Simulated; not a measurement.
This script for a comparison of enthalpies under pressure of two structures of AlCu with the program, Python API holds a mistake.

Script `transition.py`:
```python
"""Pressure at which two phases of AlCu cross."""

import warnings

import dft as az
import numpy as np

FUNCTIONAL = "r2scan"
TOLERANCE = 1e-09
KSPACING = 0.14
OCCUPATIONS = "gaussian"
SIGMA = 0.05


def rocksalt(a_site, b_site, a):
    return az.Crystal.rocksalt(a_site, b_site, a=a)


def cscl(first, second, a):
    return (
        az.Lattice.cubic(a)
        .space_group(221)
        .atom(first, [0, 0, 0])
        .atom(second, [0.5, 0.5, 0.5])
    )


def compute(name, crystal, pressure=0.0):
    calc = (
        crystal.calculation()
        .functional(FUNCTIONAL)
        .basis(24 * az.Ha)
        .scf(tolerance=TOLERANCE)
        .kpoints(spacing=KSPACING)
        .occupations(OCCUPATIONS, width=SIGMA)
    )
    calc = calc.relax(force_tolerance=0.01, max_steps=30, cell=True, pressure=pressure)
    return calc.run(threads=1)


def volume_per_atom(outcome):
    return abs(np.linalg.det(outcome.lattice.cell_ang)) / len(outcome.lattice.sites)


def main() -> None:
    warnings.simplefilter("ignore", az.DeckWarning)

    phases = {}
    phases["rocksalt"] = rocksalt("Al", "Cu", 4.87)
    phases["CsCl"] = cscl("Al", "Cu", 3.0)

    # enthalpy per atom at each pressure
    pressures = [0, 5, 10, 20]
    enthalpy, volume = {name: [] for name in phases}, {name: [] for name in phases}
    for p in pressures:
        for name, crystal in phases.items():
            o = compute(name, crystal, pressure=p)
            volume[name].append(volume_per_atom(o))
            enthalpy[name].append(o.report["energy_sigma0_ev"] / len(o.lattice.sites) + p * volume[name][-1])
    gap = np.array(enthalpy["CsCl"]) - np.array(enthalpy["rocksalt"])
    rows = [(p, va, vb, 1000 * d) for p, va, vb, d in zip(pressures, volume["rocksalt"], volume["CsCl"], gap)]
    print("   P (GPa)  V rocksalt (A^3/atom)  V CsCl (A^3/atom)  H(CsCl) - H(rocksalt) (meV/atom)")
    for row in rows:
        print(f"{row[0]:10d}  {row[1]:21.3f}  {row[2]:17.3f}  {row[3]:+32.1f}")
    crossings = [p0 - g0 * (p1 - p0) / (g1 - g0) for p0, p1, g0, g1 in zip(pressures, pressures[1:], gap, gap[1:]) if g0 * g1 < 0]
    print("crossing near", [round(float(p), 1) for p in crossings], "GPa") if crossings else print("no crossing in this range")


if __name__ == "__main__":
    main()
```

```console
$ python transition.py
   P (GPa)  V rocksalt (A^3/atom)  V CsCl (A^3/atom)  H(CsCl) - H(rocksalt) (meV/atom)
         0                 15.598             12.932                            -475.1
         5                 14.812             12.491                          -12084.2
        10                 14.207             12.119                          -21374.4
        20                 13.285             11.520                          -35817.5
no crossing in this range
```

No error stopped it. What is wrong with the input all the same?

The fault: the PV term multiplies GPa by cubic angstrom with no conversion to eV. The change:

```diff
--- before
+++ after
@@ -58,3 +58,3 @@
             volume[name].append(volume_per_atom(o))
-            enthalpy[name].append(o.report["energy_sigma0_ev"] / len(o.lattice.sites) + p * volume[name][-1])
+            enthalpy[name].append(o.report["energy_sigma0_ev"] / len(o.lattice.sites) + p * volume[name][-1] / 160.21766)
     gap = np.array(enthalpy["CsCl"]) - np.array(enthalpy["rocksalt"])
```

After the fix:

```console
$ python transition.py
   P (GPa)  V rocksalt (A^3/atom)  V CsCl (A^3/atom)  H(CsCl) - H(rocksalt) (meV/atom)
         0                 15.598             12.932                            -475.1
         5                 14.812             12.491                            -552.7
        10                 14.207             12.119                            -621.5
        20                 13.285             11.520                            -741.1
no crossing in this range
```

Caveats:
- At a fixed pressure a relaxation lowers the enthalpy F + PV, while F alone can rise.
- The program warned that this SCF threshold is loose for forces or stresses.
- Only these two structures are compared, at zero temperature and with their symmetry kept; either may be hypothetical, and another phase may be lower than both. Differences under about 40 meV an atom lie within the error of mesh and functional.
- The cells are prototypes set up for this calculation and needn't exist.
- The script silences the warnings on its input, which a real study should read.
- The whole script took 5.6 min on 1 thread of Arm Neoverse V2 (shared host), peak memory 0.66 GiB.
